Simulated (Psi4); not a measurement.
**InH3 (SMILES [H][In]([H])[H]): levels of theory compared**

Wanted: a comparison of 3 runs (UPBE0-D3(BJ)/def2-TZVP, MP2/def2-SVP, A-CCSD(T)/def2-TZVP) of InH3. 

Program for the calculation: Psi4 1.11.

5 further runs of the same task are left out: 1 that didn't finish, 4 set aside as unsound or not needed.

## Step 1: Starting point

InH3 has 4 atoms, charge 0, and is taken as a singlet. SMILES: `[H][In]([H])[H]`. The shape comes from GFN2-xTB, which is rough for such elements, and wasn't checked as a minimum.

Bond lengths: In1–H2 1.719 Å, In1–H3 1.719 Å, In1–H4 1.718 Å. Angles: H2–In1–H3 120.0°, H2–In1–H4 120.1°, H3–In1–H4 119.9°.

## Step 2: Energy and gradient at UPBE0-D3(BJ)/def2-TZVP (density fitting, core potential) (run 1)

calc.dat reads:

```
memory 1600 mb

molecule {
  0 1
  In     0.000640    -0.000740    -0.000540
  H      1.718930    -0.027790     0.013510
  H     -0.834510     1.501400    -0.017780
  H     -0.885060    -1.472880     0.004810
  units angstrom
  symmetry c1
}

set globals {
  basis def2-TZVP
  reference uks
  scf_type mem_df
}

E, wfn = gradient("pbe0-d3bj2b", return_wfn=True)
```

Command:

```bash
$ psi4 calc.dat calc.out -n 1
```

calc.out:

```text
[...]
    !!!  WARNING: ECP capability is in beta. Please check occupations closely.  !!!
[...]
  Running in c1 symmetry.
[...]
  Nuclear repulsion =   19.933362377118293
[...]
  Multiplicity = 1
[...]
  Nalpha       = 12
  Nbeta        = 12
[...]
    Number of basis functions: 68
[...]
   @DF-UKS iter   1:  -191.78109340834632   -8.65375e-01   7.06910e-03 DIIS/ADIIS
[...]
   @DF-UKS iter   9:  -191.88629020808511   -2.44427e-12   2.66424e-09 DIIS
[...]
   @S^2 Observed:                1.776356839E-14
[...]
  @DF-UKS Final Energy:  -191.88629020808511
   => Energetics <=
    Nuclear Repulsion Energy =             19.9333623771182928
    One-Electron Energy =                -376.1821427444594406
    Two-Electron Energy =                 177.9408992140045882
    DFT Exchange-Correlation Energy =     -13.5773293962648047
    Empirical Dispersion Energy =          -0.0010796584837180
    VV10 Nonlocal Energy =                  0.0000000000000000
    Total Energy =                       -191.8862902080851143
[...]
 Multipole Moments:
 ------------------------------------------------------------------------------------
     Multipole            Electronic (a.u.)      Nuclear  (a.u.)        Total (a.u.)
 ------------------------------------------------------------------------------------
 L = 1.  Multiply by 2.5417464519 to convert [e a0] to [Debye]
 Dipole X            :          0.0052728           -0.0038454            0.0014274
 Dipole Y            :         -0.0063257            0.0044313           -0.0018944
 Dipole Z            :         -0.0042588            0.0032446           -0.0010142
 Magnitude           :                                                    0.0025797
[...]
  -Total Gradient:
     Atom            X                  Y                   Z
    ------   -----------------  -----------------  -----------------
       1       -0.000004019243    -0.000167939337    -0.000058054867
       2       -0.001444827972     0.000057909528     0.000008272205
       3        0.000682847188    -0.001283155752     0.000034856041
       4        0.000763832023     0.001387722121     0.000015046725
[...]
```

Wall time 7.8 s (1 thread of AMD EPYC 7B13 (Zen 3), shared host); peak memory 0.39 GiB.

## Step 3: The energy at MP2/def2-SVP (core potential) (run 2)

h3in.in reads:

```
memory 1600 MB

molecule {
  0 1
  In
  H 1 1.71856
  H 1 1.718778 2 119.97745
  H 1 1.718048 2 120.12799 3 -179.91513
  symmetry c1
  no_reorient
  no_com
}

set {
  basis           def2-SVP
  reference       rhf
  puream          true
  e_convergence   1e-09
  d_convergence   1e-08
  scf_type        pk
  num_frozen_docc 4
  mp2_type        conv
}

e_tot = energy('mp2')
print_variables()
```

Command:

```bash
$ psi4 -n 1 h3in.in h3in.out
```

h3in.out:

```text
[...]
    !!!  WARNING: ECP capability is in beta. Please check occupations closely.  !!!
[...]
  Running in c1 symmetry.
[...]
  Nuclear repulsion =   19.933363529134791
[...]
  Multiplicity = 1
[...]
  Nalpha       = 12
  Nbeta        = 12
[...]
    Number of basis functions: 41
[...]
   @RHF iter   1:  -190.89677299366463   -1.34487e+00   3.37736e-03 DIIS/ADIIS
[...]
   @RHF iter   8:  -190.90501806828107   -1.67688e-12   3.04481e-09 DIIS
[...]
    Orbital Energies [Eh]
    ---------------------
    Doubly Occupied:
       1A     -5.385925     2A     -3.647362     3A     -3.637374
       4A     -3.637369     5A     -1.034928     6A     -1.026808
       7A     -1.026802     8A     -1.022856     9A     -1.022818
      10A     -0.560904    11A     -0.405208    12A     -0.404904
[...]
  @RHF Final Energy:  -190.90501806828107
   => Energetics <=
    Nuclear Repulsion Energy =             19.9333635291347910
    One-Electron Energy =                -376.0502505516403176
    Two-Electron Energy =                 165.2118689542244567
    Total Energy =                       -190.9050180682810662
[...]
 Multipole Moments:
 ------------------------------------------------------------------------------------
     Multipole            Electronic (a.u.)      Nuclear  (a.u.)        Total (a.u.)
 ------------------------------------------------------------------------------------
 L = 1.  Multiply by 2.5417464519 to convert [e a0] to [Debye]
 Dipole X            :          0.0046627           -0.0033063            0.0013564
 Dipole Y            :         -0.0065520            0.0043480           -0.0022039
 Dipole Z            :          0.0056485           -0.0038885            0.0017601
 Magnitude           :                                                    0.0031297
[...]
	SCS-MP2 Total Energy (a.u.)        :  -191.01297415529800
	SOS-MP2 Total Energy (a.u.)        :  -191.00775677276013
	SCSN-MP2 Total Energy (a.u.)       :  -190.93256584808111
[...]
	SOS-PI-MP2 Total Energy (a.u.)     :  -191.02487989017331
[...]
	MP2 Total Energy (a.u.)            :  -191.00628580296060
[...]
```

Wall time 2.3 s (1 thread of AMD EPYC 7B13 (Zen 3), shared host); peak memory 0.2 GiB.

## Step 4: The energy at A-CCSD(T)/def2-TZVP (Cholesky decomposition, core potential) (run 3)

job.dat reads:

```
memory 1600 MB

molecule molecule1 {
  0 1
  In     0.000640    -0.000740    -0.000540
  H      1.718930    -0.027790     0.013510
  H     -0.834510     1.501400    -0.017780
  H     -0.885060    -1.472880     0.004810
  units angstrom
  symmetry c1
  no_reorient
  no_com
}

set globals {
  scf_type cd
  num_frozen_docc 4
}

energy_value, wavefunction = energy('a-ccsd(t)/def2-TZVP', return_wfn=True)
print_variables()
```

Command:

```bash
$ psi4 job.dat job.out -n 1
```

job.out:

```text
[...]
    !!!  WARNING: ECP capability is in beta. Please check occupations closely.  !!!
[...]
  Running in c1 symmetry.
[...]
  Nuclear repulsion =   19.933362377118293
[...]
  Multiplicity = 1
[...]
  Nalpha       = 12
  Nbeta        = 12
[...]
    Number of basis functions: 68
[...]
   @RHF iter   1:  -190.88228662121915   -1.15733e+00   4.34065e-03 DIIS/ADIIS
[...]
   @RHF iter  10:  -190.91332482853548   -2.55795e-12   2.61959e-09 DIIS
[...]
    Orbital Energies [Eh]
    ---------------------
    Doubly Occupied:
       1A     -5.381804     2A     -3.643670     3A     -3.633252
       4A     -3.633241     5A     -1.031874     6A     -1.023551
       7A     -1.023541     8A     -1.019305     9A     -1.019268
      10A     -0.561761    11A     -0.406509    12A     -0.406211
[...]
  @RHF Final Energy:  -190.91332482853548
   => Energetics <=
    Nuclear Repulsion Energy =             19.9333623771182928
    One-Electron Energy =                -376.1253966735778249
    Two-Electron Energy =                 165.2787094679240738
    Total Energy =                       -190.9133248285354796
[...]
 Multipole Moments:
 ------------------------------------------------------------------------------------
     Multipole            Electronic (a.u.)      Nuclear  (a.u.)        Total (a.u.)
 ------------------------------------------------------------------------------------
 L = 1.  Multiply by 2.5417464519 to convert [e a0] to [Debye]
 Dipole X            :         -0.0225356            0.0241885            0.0016529
 Dipole Y            :          0.0257955           -0.0279868           -0.0021913
 Dipole Z            :          0.0191165           -0.0204090           -0.0012925
 Magnitude           :                                                    0.0030339
[...]
      * MP2 total energy                      = -191.206446083113974
[...]
      * CCSD total energy                     = -191.220435880650371
[...]
      * CCSD(aT) total energy                  = -191.227527562596350
[...]
```

Wall time 25 s (1 thread of AMD EPYC 7B13 (Zen 3), shared host); peak memory 0.36 GiB.

## Step 5: The series

| run | level | task | integrals | energy (Eh) | HOMO energy (eV) | LUMO energy (eV) | HOMO–LUMO gap (eV) | wall time |
| --- | --- | --- | --- | --- | --- | --- | --- | --- |
| 1 | UPBE0-D3(BJ)/def2-TZVP (density fitting, core potential) | gradient | mem_df | -191.886290 | -8.17 | -1.89 | 6.28 | 7.8 s |
| 2 | MP2/def2-SVP (core potential) | energy | pk | -191.006286 | -11.02 | 0.64 | 11.65 | 2.3 s |
| 3 | A-CCSD(T)/def2-TZVP (Cholesky decomposition, core potential) | energy | cd | -191.227528 | -11.05 | 0.44 | 11.49 | 25 s |

## Step 6: What came out

```
                                          quantity          value
                               run 3: total energy  -191.22753 Eh
        run 3: HOMO energy (Hartree–Fock orbitals)      -11.05 eV
        run 3: LUMO energy (Hartree–Fock orbitals)        0.44 eV
      run 3: HOMO–LUMO gap (Hartree–Fock orbitals)       11.49 eV
run 3: correlation energy (4 core orbitals frozen)     -314.1 mEh
                              run 3: T1 diagnostic          0.015
```

All runs together took 35 s, the longest 25 s.
